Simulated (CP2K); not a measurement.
# GFN0-xTB run of GeSiH3Cl2F (SMILES F[SiH](Cl)[GeH2][Cl])

What is the energy difference between two shapes of GeSiH3Cl2F at GFN0-xTB? 

The results are computed with CP2K 2026.2.

4 further runs of the same task are left out: 3 that didn't finish, 1 set aside as unsound or not needed.

## Step 1: The system as given

GeSiH3Cl2F: 8 atoms, total charge 0, spin state singlet. SMILES: `F[SiH](Cl)[GeH2][Cl]`. Geometry: a rough force-field guess. This is one conformer, not always the lowest.

Bond lengths: F1–Si2 1.708 Å, Si2–Cl3 2.101 Å, Si2–Ge4 2.324 Å, Ge4–Cl5 2.150 Å, Si2–H6 1.489 Å, Ge4–H7 1.581 Å, Ge4–H8 1.542 Å. Some angles: F1–Si2–Cl3 109.3°, F1–Si2–Ge4 109.2°, Cl3–Si2–Ge4 110.0°, Si2–Ge4–Cl5 108.1°, F1–Si2–H6 109.5°, Cl3–Si2–H6 108.6°, Ge4–Si2–H6 110.2°, Si2–Ge4–H7 108.6°, Si2–Ge4–H8 108.4°, Cl5–Ge4–H7 109.6°.

## Step 2: Energy and gradient at GFN0-xTB

Input file molecule.pdb:

```
HETATM    1 F    MOL A   1      -0.563   2.116   0.847  1.00  0.00           F
HETATM    2 Si   MOL A   1      -0.972   0.621   0.130  1.00  0.00          SI
HETATM    3 Cl   MOL A   1      -2.350  -0.383   1.357  1.00  0.00          CL
HETATM    4 Ge   MOL A   1       0.951  -0.660  -0.118  1.00  0.00          GE
HETATM    5 Cl   MOL A   1       2.295   0.398  -1.420  1.00  0.00          CL
HETATM    6 H    MOL A   1      -1.604   0.862  -1.197  1.00  0.00           H
HETATM    7 H    MOL A   1       0.555  -2.042  -0.775  1.00  0.00           H
HETATM    8 H    MOL A   1       1.574  -0.877   1.276  1.00  0.00           H
END
```

Input file mol.inp:

```
&GLOBAL
 PROJECT_NAME mol
 RUN_TYPE ENERGY_FORCE
 PRINT_LEVEL MEDIUM
&END GLOBAL

&FORCE_EVAL
 METHOD Quickstep
 &DFT
  &QS
   METHOD XTB
   EPS_DEFAULT 1.0E-10
   &XTB
    GFN_TYPE 0
    CHECK_ATOMIC_CHARGES F
   &END XTB
  &END QS
  &POISSON
   PERIODIC NONE
   POISSON_SOLVER ANALYTIC
  &END POISSON
  &SCF
   SCF_GUESS ATOMIC
   EPS_SCF 1.0E-07
   MAX_SCF 150
   ADDED_MOS 4
   &DIAGONALIZATION
    ALGORITHM STANDARD
   &END DIAGONALIZATION
   &MIXING
    METHOD DIRECT_P_MIXING
    ALPHA 0.4
   &END MIXING
   &SMEAR ON
    METHOD FERMI_DIRAC
    ELECTRONIC_TEMPERATURE [K] 300
   &END SMEAR
  &END SCF
  &PRINT
   &MOMENTS
    PERIODIC F
    REFERENCE COM
    MAX_MOMENT 1
   &END MOMENTS
   &MO ON
    ENERGIES T
    OCCUPATION_NUMBERS T
    NDIGITS 6
    &EACH
     QS_SCF 0
    &END EACH
    ADD_LAST NUMERIC
   &END MO
   &HIRSHFELD OFF
   &END HIRSHFELD
  &END PRINT
 &END DFT
 &SUBSYS
  &CELL
   ABC 16.6 16.2 14.8
   PERIODIC NONE
  &END CELL
  &TOPOLOGY
   COORD_FILE_NAME molecule.pdb
   COORD_FILE_FORMAT PDB
   CONN_FILE_FORMAT OFF
   &CENTER_COORDINATES
   &END CENTER_COORDINATES
  &END TOPOLOGY
 &END SUBSYS
 &PRINT
  &FORCES ON
  &END FORCES
 &END PRINT
&END FORCE_EVAL
```

Launch:

```console
OMP_NUM_THREADS=1 cp2k.psmp -i mol.inp -o mol.out
```

Output:

```text
CP2K| version string:                                       CP2K version 2026.2
[...]
 GLOBAL| Method name                                                        CP2K
[...]
 GLOBAL| Run type                                                   ENERGY_FORCE
[...]
                             - Atoms:                                          8
[...]
                             - Spherical basis functions:                     46
[...]
 Number of electrons:                                                         32
[...]
  Fermi energy:                                                -0.27762629913428
[...]
 TB_DIPOLE| Moment [Debye]         -0.45101685      -0.44963791      -1.10949414
 TB_DIPOLE| Derivative [a.u.]       0.00000000       0.00000000       0.00000000
[...]
 ENERGY| Total FORCE_EVAL ( QS ) energy [hartree]            -18.086630751967149
 FORCES| Atomic forces [hartree/bohr]
 FORCES|   Atom     x               y               z               |f|
 FORCES|      1 -8.58383823E-03 -1.70679550E-02 -9.80381974E-03   2.14735244E-02
 FORCES|      2 -1.00059920E-02  3.75890611E-03  5.41436430E-03   1.19818442E-02
 FORCES|      3  7.30343075E-03  1.11967694E-02 -8.01478893E-03   1.55866798E-02
 FORCES|      4 -6.83067809E-03  1.39428680E-03 -4.50653145E-03   8.30126644E-03
 FORCES|      5  1.63587026E-03 -7.22514416E-03  3.83954106E-03   8.34391126E-03
 FORCES|      6  2.82759508E-03  3.10397336E-03  1.35128516E-02   1.41501627E-02
 FORCES|      7  1.16454187E-02  1.19178423E-02  1.10624972E-02   2.00007397E-02
 FORCES|      8  2.00819354E-03 -7.07867880E-03 -1.15041141E-02   1.36559575E-02
 FORCES| Sum    -6.41847686E-17  1.89952221E-16 -1.64798730E-16
 FORCES| Total atomic force                                       2.59538344E-16
[...]
```

Run time: 0.26 s. Hardware: 1 thread of Arm Neoverse V1, shared host.

## Step 3: The distorted shape

Input file molecule.pdb:

```
HETATM    1 F    MOL A   1      -0.525   2.135   0.702  1.00  0.00           F
HETATM    2 Si   MOL A   1      -0.899   0.714   0.147  1.00  0.00          SI
HETATM    3 Cl   MOL A   1      -2.467  -0.396   1.353  1.00  0.00          CL
HETATM    4 Ge   MOL A   1       0.931  -0.669  -0.120  1.00  0.00          GE
HETATM    5 Cl   MOL A   1       2.270   0.392  -1.506  1.00  0.00          CL
HETATM    6 H    MOL A   1      -1.604   0.818  -1.136  1.00  0.00           H
HETATM    7 H    MOL A   1       0.517  -2.028  -0.718  1.00  0.00           H
HETATM    8 H    MOL A   1       1.734  -0.762   1.301  1.00  0.00           H
END
```

Input file molecule.inp:

```
&GLOBAL
    PROJECT_NAME molecule
    RUN_TYPE ENERGY_FORCE
    PRINT_LEVEL MEDIUM
&END GLOBAL

&FORCE_EVAL
    METHOD QUICKSTEP
    &DFT
        &QS
            METHOD XTB
            EPS_DEFAULT 1.0E-10
            &XTB
                GFN_TYPE 0
                CHECK_ATOMIC_CHARGES F
            &END XTB
        &END QS
        &POISSON
            PERIODIC NONE
            POISSON_SOLVER ANALYTIC
        &END POISSON
        &SCF
            SCF_GUESS ATOMIC
            EPS_SCF 1.0E-07
            MAX_SCF 150
            ADDED_MOS 4
            &DIAGONALIZATION
                ALGORITHM STANDARD
            &END DIAGONALIZATION
            &MIXING
                METHOD DIRECT_P_MIXING
                ALPHA 0.4
            &END MIXING
            &SMEAR ON
                METHOD FERMI_DIRAC
                ELECTRONIC_TEMPERATURE [K] 300
            &END SMEAR
        &END SCF
        &PRINT
            &MOMENTS
                PERIODIC F
                REFERENCE COM
                MAX_MOMENT 1
            &END MOMENTS
            &MO ON
                ENERGIES T
                OCCUPATION_NUMBERS T
                NDIGITS 6
                &EACH
                    QS_SCF 0
                &END EACH
                ADD_LAST NUMERIC
            &END MO
            &HIRSHFELD OFF
            &END HIRSHFELD
        &END PRINT
    &END DFT
    &SUBSYS
        &CELL
            ABC 16.7 16.2 14.9
            PERIODIC NONE
        &END CELL
        &TOPOLOGY
            COORD_FILE_NAME molecule.pdb
            COORD_FILE_FORMAT PDB
            CONN_FILE_FORMAT OFF
            &CENTER_COORDINATES
            &END CENTER_COORDINATES
        &END TOPOLOGY
    &END SUBSYS
    &PRINT
        &FORCES ON
        &END FORCES
    &END PRINT
&END FORCE_EVAL
```

Launch:

```console
OMP_NUM_THREADS=1 cp2k.psmp -i molecule.inp > molecule.out 2>&1
```

Output:

```text
CP2K| version string:                                       CP2K version 2026.2
[...]
 GLOBAL| Method name                                                        CP2K
[...]
 GLOBAL| Run type                                                   ENERGY_FORCE
[...]
                             - Atoms:                                          8
[...]
                             - Spherical basis functions:                     46
[...]
 Number of electrons:                                                         32
[...]
  Fermi energy:                                                -0.29618001434830
[...]
 TB_DIPOLE| Moment [Debye]          0.89720675       1.40472989      -1.25437966
 TB_DIPOLE| Derivative [a.u.]       0.00000000       0.00000000       0.00000000
[...]
 ENERGY| Total FORCE_EVAL ( QS ) energy [hartree]            -18.074662804656953
 FORCES| Atomic forces [hartree/bohr]
 FORCES|   Atom     x               y               z               |f|
 FORCES|      1  2.59032160E-03  2.79583650E-02  1.18122617E-02   3.04616064E-02
 FORCES|      2 -2.95086135E-02 -4.30993117E-02 -7.27391599E-03   5.27372619E-02
 FORCES|      3  1.49990875E-02  1.48693091E-02 -1.03019504E-02   2.34989183E-02
 FORCES|      4  1.37654855E-02  9.48583236E-03  9.34065743E-03   1.91498691E-02
 FORCES|      5 -4.17098673E-03 -1.11687949E-02  7.63001095E-03   1.41547228E-02
 FORCES|      6  4.11552981E-05  4.75706068E-03  6.04617730E-03   7.69334648E-03
 FORCES|      7  1.15325731E-02  5.75442403E-03  8.30721368E-03   1.53337353E-02
 FORCES|      8 -9.24902276E-03 -8.55688457E-03 -2.55604547E-02   2.84973953E-02
 FORCES| Sum     2.08166817E-17  3.98986399E-17 -6.59194921E-17
 FORCES| Total atomic force                                       7.98161334E-17
[...]
```

It took 0.26 s on 1 thread of Arm Neoverse V1, shared host.

## Step 4: Outcome

Level: GFN0-xTB.

```
                                                  quantity         value
                                 first shape: total energy  -18.08663 Eh
    first shape: dipole moment (from atomic charges alone)        1.28 D
                                  first shape: HOMO energy     -11.05 eV
                                  first shape: LUMO energy      -6.68 eV
                                first shape: HOMO–LUMO gap       4.37 eV
                            first shape: dispersion energy  -7.62 kJ/mol
                     first shape: largest force on an atom    1.104 eV/Å
                             distorted shape: total energy  -18.07466 Eh
distorted shape: dipole moment (from atomic charges alone)        2.09 D
                              distorted shape: HOMO energy     -11.11 eV
                              distorted shape: LUMO energy      -7.18 eV
                            distorted shape: HOMO–LUMO gap       3.93 eV
                        distorted shape: dispersion energy  -7.56 kJ/mol
                 distorted shape: largest force on an atom    2.712 eV/Å
                    energy change with the atoms displaced      0.326 eV
```

In words: With the atoms displaced the energy rises by 0.33 eV (31.4 kJ/mol). The first shape isn't relaxed at this level, so the change isn't measured from a minimum. The largest force (first shape) is 1.10 eV/Å: the shape isn't a stationary point for this species at this level. The dipole (first shape) comes from point charges on the atoms alone, without atomic dipoles, so it is partial. The dipole (distorted shape) comes from point charges on the atoms alone, without atomic dipoles, so it is partial.
